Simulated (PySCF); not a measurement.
# Al₃S⁺: singlet, from a T-shaped start

The task is one start of a wider search on Al₃S⁺: the singlet, built as T-shaped. It is relaxed, tested by its Hessian and followed downhill if it is a saddle.

Method: PBE0, basis S def2-TZVP, Al def2-TZVP, no relativity, density fitting; program: PySCF 2.14.0.

## 1. Starting geometry

4 atoms, charge 1, spin multiplicity 1.

Bond lengths: S1–Al2 2.244 Å, S1–Al3 2.244 Å, S1–Al4 2.244 Å. Angles: Al2–S1–Al3 88.0°, Al2–S1–Al4 88.0°, Al3–S1–Al4 176.0°.

```xyz
4
charge 1 multiplicity 1
S     0.0000    0.0000    0.0000
Al    0.0000    0.0000    2.2442
Al    2.2428    0.0000    0.0783
Al   -2.2428    0.0000    0.0783
```

## 2. Finding the electronic state

The steps below are one call of a driver around PySCF. For each, scf.py gives the equivalent set-up of the SCF; relaxations use the driver's own optimiser. After this first run the driver tries any further starts and a stability analysis.

scf.py

```python
from pyscf import gto, scf, dft
mol = gto.M(atom='''
S      0.000000     0.000000     0.000000
Al     0.000000     0.000000     2.244200
Al     2.242800     0.000000     0.078300
Al    -2.242800     0.000000     0.078300''',
    basis={'S': 'def2-TZVP', 'Al': 'def2-TZVP'},
    charge=1, spin=0)
mf = dft.RKS(mol, xc='PBE0')
mf.grids.atom_grid = (50, 194)
aux = {'S': 'def2-universal-JKFIT', 'Al': 'def2-universal-JKFIT'}
mf = mf.density_fit(auxbasis=aux)
mf.conv_tol = 1e-08
mf.diis_space = 10
mf.max_cycle = 60
mf.init_guess = 'minao'
mf.verbose = 4
mf.kernel()
```

Launch:

```console
> OMP_NUM_THREADS=2 python axn.py task.json out
```

Standard output:

```text
init E= -1125.32044127435
  HOMO = -0.216664968078446  LUMO = -0.138910442542201  gap/eV = 2.11581
cycle= 1 E= -1124.78258973795  delta_E= 0.538  |g|= 0.326  |ddm|= 1.68
  HOMO = -0.399649326270881  LUMO = -0.310944420881409  gap/eV = 2.41378
cycle= 2 E= -1124.77148503601  delta_E= 0.0111  |g|= 0.39  |ddm|= 0.909
  HOMO = -0.40793491344786  LUMO = -0.306750580778886  gap/eV = 2.75337
cycle= 3 E= -1124.81432638917  delta_E= -0.0428  |g|= 0.0619  |ddm|= 0.418
  HOMO = -0.399189018177695  LUMO = -0.298360368861722  gap/eV = 2.74369
cycle= 4 E= -1124.81539394346  delta_E= -0.00107  |g|= 0.0101  |ddm|= 0.089
  HOMO = -0.398095214878289  LUMO = -0.296520690471787  gap/eV = 2.76398
cycle= 5 E= -1124.81542021159  delta_E= -2.63e-05  |g|= 0.00274  |ddm|= 0.0125
  HOMO = -0.398115835615417  LUMO = -0.296729053465249  gap/eV = 2.75887
cycle= 6 E= -1124.81542226  delta_E= -2.05e-06  |g|= 0.00134  |ddm|= 0.00455
  HOMO = -0.398080051487065  LUMO = -0.296614475047026  gap/eV = 2.76102
cycle= 7 E= -1124.81542290496  delta_E= -6.45e-07  |g|= 0.000127  |ddm|= 0.00177
  HOMO = -0.398093773404191  LUMO = -0.296630266859367  gap/eV = 2.76096
cycle= 8 E= -1124.81542291237  delta_E= -7.41e-09  |g|= 2.32e-05  |ddm|= 0.000269
  HOMO = -0.398099406169638  LUMO = -0.296634682306376  gap/eV = 2.76100
Extra cycle  E= -1124.81542291285  delta_E= -4.77e-10  |g|= 2.05e-05  |ddm|= 8.62e-05
converged SCF energy = -1124.81542291285
```

This step, with its further starts and checks, needed 24 s of wall time on 2 threads of Intel Xeon at 2.50GHz (Skylake/Cascade Lake), shared host.

The test of internal stability found no lower closed-shell solution.

## 3. Relaxing the singlet from the T-shaped start

The program finds C2v symmetry in the start, which this walk keeps.

Changes to scf.py since step 2:

```diff
@@ -3,4 +3,4 @@
-S      0.000000     0.000000     0.000000
-Al     0.000000     0.000000     2.244200
-Al     2.242800     0.000000     0.078300
-Al    -2.242800     0.000000     0.078300''',
+S      0.000000     0.000000    -0.573673
+Al     0.000000     0.000000     1.670527
+Al     2.242800     0.000000    -0.495373
+Al    -2.242800     0.000000    -0.495373''',
@@ -16 +15,0 @@
-mf.init_guess = 'minao'
```

The optimiser's trace:

```tsv
step	energy (Eh)	change (kJ/mol)	largest symmetric gradient (Eh/bohr)
0	-1124.815423	0.00	0.03678
1	-1124.825638	-26.82	0.01838
2	-1124.829502	-36.97	0.00607
3	-1124.830523	-39.64	0.00611
4	-1124.832146	-43.91	0.01227
5	-1124.834156	-49.18	0.01495
6	-1124.836033	-54.11	0.01229
7	-1124.841024	-67.22	0.00751
8	-1124.842943	-72.25	0.00967
9	-1124.844292	-75.80	0.01036
10	-1124.845970	-80.20	0.00595
11	-1124.846205	-80.82	0.00412
12	-1124.846449	-81.46	0.00108
13	-1124.846470	-81.51	0.00019
14	-1124.846470	-81.51	0.00006
```

The walk took 1.7 min.

Geometry (Å) and forces (eV/Å) at some steps:

```
step 0
S    0.000   0.000  -0.574   0.000   0.000  -1.672
Al   0.000   0.000   1.671   0.000   0.000   1.891
Al   2.243   0.000  -0.495   1.659   0.000  -0.110
Al  -2.243   0.000  -0.495  -1.659   0.000  -0.110
step 1
S    0.000   0.000  -0.619   0.000   0.000  -0.689
Al   0.000   0.000   1.708   0.000   0.000   0.945
Al   2.314   0.000  -0.492   0.811   0.000  -0.128
Al  -2.314   0.000  -0.492  -0.811   0.000  -0.128
step 7
S    0.000   0.000  -0.237   0.000   0.000   0.009
Al   0.000   0.000   2.124   0.000   0.000   0.111
Al   2.415   0.000  -0.891  -0.386   0.000  -0.060
Al  -2.415   0.000  -0.891   0.386   0.000  -0.060
step 14
S    0.000   0.000   0.024   0.000   0.000  -0.003
Al   0.000   0.000   2.436   0.000   0.000   0.003
Al   2.092   0.000  -1.177   0.001   0.000   0.000
Al  -2.092   0.000  -1.177  -0.001   0.000   0.000
```

End point (D3h, 14 steps, 81.5 kJ/mol gained): S–Al 2.412 Å (×3); Al–S–Al 119.9° (×2), Al–S–Al 120.3°.

## 4. Hessian and properties

The point is checked on the finer grid, and tightened if its gradient asks for it. The Hessian and the dipole derivatives come from central differences of analytic gradients, with steps of 0.02 bohr.

Changes to scf.py since step 3:

```diff
@@ -3,4 +3,4 @@
-S      0.000000     0.000000    -0.573673
-Al     0.000000     0.000000     1.670527
-Al     2.242800     0.000000    -0.495373
-Al    -2.242800     0.000000    -0.495373''',
+S     -0.000000     0.000000    -0.000000
+Al    -0.000000     0.000000     2.412397
+Al     2.089197     0.000000    -1.206198
+Al    -2.089197     0.000000    -1.206198''',
@@ -10 +10 @@
-mf.grids.atom_grid = (50, 194)
+mf.grids.atom_grid = (75, 302)
@@ -13 +13 @@
-mf.conv_tol = 1e-08
+mf.conv_tol = 1e-10
```

The driver hands on the density of the step before, so the log starts near convergence.

SCF at the final geometry:

```text
init E= -1124.84652081207
  HOMO = -0.393437183502431  LUMO = -0.229849138890335  gap/eV = 4.45146
cycle= 1 E= -1124.84652081207  delta_E= -1.59e-12  |g|= 4e-06  |ddm|= 6.98e-06
  HOMO = -0.393437748868715  LUMO = -0.229849442374407  gap/eV = 4.45146
Extra cycle  E= -1124.84652081206  delta_E= 5e-12  |g|= 5.86e-06  |ddm|= 1.02e-05
converged SCF energy = -1124.84652081206
```

The whole step took 73 s.

Geometry: D3h; S–Al 2.412 Å (×3); Al–S–Al 120.0° (×3).

Harmonic modes (main isotopes):

| symmetry | ω (cm⁻¹) | IR (km/mol) | μ (u) | type |
| --- | --- | --- | --- | --- |
| a2'' | 58 | 6.4 | 30.38 | bend |
| e' | 72 | 1.9 | 27.56 | bend |
| a1' | 267 | 0.0 | 26.98 | stretch |
| e' | 313 | 637 | 29.68 | stretch |

No imaginary mode, so this is a minimum.

Properties at this point:

```
Dipole moment about the centre of mass                          : 0.00 D
Highest occupied level                                          : -10.71 eV
Lowest empty level                                              : -6.25 eV
Rotational constants                                            : 0.07157, 0.07157, 0.03579 cm⁻¹
Zero-point energy                                               : 6.6 kJ/mol
Principal polarisabilities                                      : 96.1, 153.9, 153.9 bohr³
Principal traceless quadrupole moments about the centre of mass : -14.67, 7.33, 7.33 D Å
Entropy at 298.15 K and 1 bar                                   : 343.6 J/(mol K)
Heat capacity Cp at 298.15 K                                    : 79.0 J/(mol K)
Enthalpy at 298.15 K above 0 K                                  : 19.55 kJ/mol
Rotational symmetry number                                      : 6
```

Populations by atom (charges in e):

```tsv
atom	Mulliken	Löwdin	polar tensor	Mayer order to S1
S1	-0.49	0.31	-1.45	–
Al2,3,4	0.50	0.23	0.82	0.73
```

Outer orbital energies (eV). occupied: -78.84, -23.69, -15.26, -15.26, -12.30, -12.13, -10.71, -10.71; empty: -6.25, -6.25, -5.86, -5.86.

Mulliken populations on S1: s 5.84, p 10.62, d 0.03, f 0.00.

## 5. Results

| quantity | value |
| --- | --- |
| minimum | singlet, D3h |
| geometry | S–Al 2.412 Å (×3); Al–S–Al 120.0° (×3) |
| wavenumbers (cm⁻¹) | 58 (a2''), 72 (e'), 267 (a1'), 313 (e') |
| dipole moment (centre of mass) | 0.00 D |
| highest occupied, lowest empty level | -10.71, -6.25 eV |
| polar-tensor charge of S1 | -1.45 e |
| zero-point energy | 6.6 kJ/mol |
| entropy at 298.15 K | 343.6 J/(mol K) |

**Reading.** The T-shaped start (C2v) ends in a minimum of D3h symmetry. In the infrared the band at 313 cm⁻¹ (e', stretch) leads. Other starts or spin states, not run here, may lie lower.

The search up to here took 3.3 min.
